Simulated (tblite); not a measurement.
**CH4FNSi (SMILES [H]/N=C(/F)[SiH3]): GFN1-xTB**

Aim: the energy change on altering one bond length of CH4FNSi at GFN1-xTB, from 2 runs. 

The calculation is run with tblite 0.8.0.

32 further runs of the same task are left out: 32 set aside as unsound or not needed.

## Step 1: Starting point

CH4FNSi has 8 atoms, charge 0, and is taken as a singlet. As SMILES, `[H]/N=C(/F)[SiH3]`. The coordinates come from a GFN2-xTB relaxation.

Bond lengths: N1–C2 1.251 Å, C2–F3 1.349 Å, C2–Si4 1.917 Å, N1–H5 1.013 Å, Si4–H6 1.459 Å, Si4–H7 1.463 Å, Si4–H8 1.460 Å. Angles: N1–C2–F3 115.0°, N1–C2–Si4 133.5°, F3–C2–Si4 111.5°, C2–N1–H5 114.9°, C2–Si4–H6 106.6°, C2–Si4–H7 106.3°, C2–Si4–H8 106.6°, H6–Si4–H7 112.3°, H6–Si4–H8 112.2°, H7–Si4–H8 112.3°.

## Step 2: Energy and forces at GFN1-xTB

Input file run.py:

```python
import json
import numpy as np
from ase import Atom, Atoms
from tblite.ase import TBLite
from ase.units import Debye

system = Atoms([
    Atom("N", (1.815170, 0.197130, -0.478700)),
    Atom("C", (0.847800, 0.069650, 0.304740)),
    Atom("F", (1.173550, 0.044490, 1.613460)),
    Atom("Si", (-1.044510, -0.103760, 0.048880)),
    Atom("H", (1.569380, 0.215550, -1.461560)),
    Atom("H", (-1.664110, 1.020040, 0.743370)),
    Atom("H", (-1.269580, -0.054550, -1.395830)),
    Atom("H", (-1.427700, -1.388550, 0.625640)),
])
start = system.get_positions()

system.calc = TBLite(method="GFN1-xTB", accuracy=0.1, spin_polarization=1.0)
print(f"E: {system.get_potential_energy():.6f} eV")
print(f"Dipole: {np.linalg.norm(system.get_dipole_moment()) / Debye:.4f} D")
for a, q in zip(system, system.get_charges()):
    print(f"{a.symbol}{a.index + 1} {q:+.4f}")
print("Forces (eV/angstrom):")
for a, F in zip(system, system.get_forces()):
    print(f"{a.symbol:<2} {F[0]:11.6f} {F[1]:11.6f} {F[2]:11.6f}")
json.dump(dict(energy=system.get_potential_energy(), forces=system.get_forces().tolist(), dipole=system.get_dipole_moment().tolist(), charges=system.get_charges().tolist(),
               symbols=system.get_chemical_symbols(), start=start.tolist(), final=system.positions.tolist()), open("results.json", "w"))
```

Launch:

```
python run.py
```

Log:

```text
------------------------------------------------------------
  cycle        total energy    energy error   density error
------------------------------------------------------------
      1     -14.27908976708  -1.4386368E+01   3.6589104E-01
      2     -14.42078032995  -1.4169056E-01   1.9686453E-01
      3     -14.43167335327  -1.0893023E-02   1.0917023E-01
      4     -14.43451932708  -2.8459738E-03   2.2316949E-02
      5     -14.43551194188  -9.9261480E-04   3.1731837E-03
      6     -14.43554125739  -2.9315513E-05   1.7218768E-03
      7     -14.43554691752  -5.6601280E-06   4.5902826E-04
      8     -14.43554752489  -6.0736591E-07   7.0368240E-05
      9     -14.43554753655  -1.1661115E-08   2.7565039E-05
     10     -14.43554753865  -2.0999522E-09   1.0901241E-06
------------------------------------------------------------

 total:                                   0.007 sec
E: -392.811257 eV
Dipole: 3.6036 D
N1 -0.3914
C2 +0.3218
F3 -0.2447
Si4 +0.2767
H5 +0.2090
H6 -0.0523
H7 -0.0667
H8 -0.0524
Forces (eV/angstrom):
N     0.748031    0.078033   -0.133572
C    -0.878516   -0.083875   -0.061592
F    -0.037985   -0.016287    0.299874
Si    0.522813    0.044331    0.103711
H    -0.139246   -0.001783   -0.252654
H    -0.059632   -0.168184   -0.067892
H    -0.065035   -0.016585    0.167897
H    -0.090431    0.164351   -0.055773
```

It took 0.26 s on 1 thread of Intel Xeon at 2.70GHz, shared host.

## Step 3: The distorted shape, same level

Input file input.xyz:

```xyz
8

N      1.872639     0.389815    -0.565199
C      0.905269     0.262335     0.218241
F      1.231019     0.237175     1.526961
Si    -0.987041     0.088925    -0.037619
H      1.626849     0.408235    -1.548059
H     -1.606641     1.212725     0.656871
H     -1.212111     0.138135    -1.482329
H     -1.427700    -1.388550     0.625640
```

Input file calc.py:

```python
import json
import numpy as np
from ase.io import read
from tblite.ase import TBLite
from ase.units import kJ, mol as mol_
from ase.units import Debye

molecule = read("input.xyz")
start = molecule.get_positions()

molecule.calc = TBLite(method="GFN1-xTB", accuracy=0.1, spin_polarization=1.0)
print(f"Energy: {molecule.get_potential_energy() / (kJ / mol_):.6f} kJ/mol")
print(f"Dipole: {np.linalg.norm(molecule.get_dipole_moment()) / Debye:.4f} D")
for a, q in zip(molecule, molecule.get_charges()):
    print(f"{a.symbol}{a.index + 1} {q:+.4f}")
print("Forces (eV/angstrom):")
for a, F in zip(molecule, molecule.get_forces()):
    print(f"{a.symbol:<2} {F[0]:11.6f} {F[1]:11.6f} {F[2]:11.6f}")
json.dump(dict(energy=molecule.get_potential_energy(), forces=molecule.get_forces().tolist(), dipole=molecule.get_dipole_moment().tolist(), charges=molecule.get_charges().tolist(),
               symbols=molecule.get_chemical_symbols(), start=start.tolist(), final=molecule.positions.tolist()), open("results.json", "w"))
```

Launch:

```
python calc.py
```

Log:

```text
------------------------------------------------------------
  cycle        total energy    energy error   density error
------------------------------------------------------------
      1     -14.26552101238  -1.4365439E+01   3.6633574E-01
      2     -14.40876429540  -1.4324328E-01   1.9699163E-01
      3     -14.41969144881  -1.0927153E-02   1.0914123E-01
      4     -14.42268892140  -2.9974726E-03   2.2348752E-02
      5     -14.42365072509  -9.6180369E-04   3.0390158E-03
      6     -14.42367071338  -1.9988294E-05   2.0225304E-03
      7     -14.42367996686  -9.2534724E-06   5.0849321E-04
      8     -14.42368073091  -7.6405139E-07   6.7283821E-05
      9     -14.42368074209  -1.1179580E-08   2.0853603E-05
     10     -14.42368074321  -1.1220838E-09   2.1917900E-06
     11     -14.42368074322  -9.8570041E-12   3.2338053E-07
------------------------------------------------------------

 total:                                   0.009 sec
Energy: -37869.368581 kJ/mol
Dipole: 3.6613 D
N1 -0.3921
C2 +0.3242
F3 -0.2451
Si4 +0.2896
H5 +0.2089
H6 -0.0484
H7 -0.0629
H8 -0.0743
Forces (eV/angstrom):
N     0.710392    0.101744   -0.129534
C    -0.868984   -0.181154    0.000405
F    -0.028007   -0.004138    0.282614
Si   -0.016571   -1.746090    0.898442
H    -0.137495   -0.010327   -0.252202
H    -0.093498   -0.234931   -0.017864
H    -0.096094   -0.099564    0.179766
H     0.530258    2.174461   -0.961627
```

It took 1 s on 1 thread of Intel Xeon at 2.70GHz, shared host; peak memory 0.091 GiB.

## Step 4: What came out

Level: GFN1-xTB.

| quantity | value |
| --- | --- |
| first shape: total energy | -14.43555 Eh |
| first shape: dipole moment | 3.60 D |
| first shape: largest force on an atom | 0.885 eV/Å |
| distorted shape: total energy | -14.42368 Eh |
| distorted shape: dipole moment | 3.66 D |
| distorted shape: largest force on an atom | 2.436 eV/Å |
| energy change with the Si4–H8 bond stretched from 1.460 to 1.678 Å | 0.323 eV |

In words: With the Si4–H8 bond stretched from 1.460 to 1.678 Å the energy rises by 0.32 eV (31.2 kJ/mol). The first shape isn't relaxed at this level, so the change isn't measured from a minimum. The largest force (first shape) is 0.88 eV/Å: the shape isn't a stationary point for this species at this level.
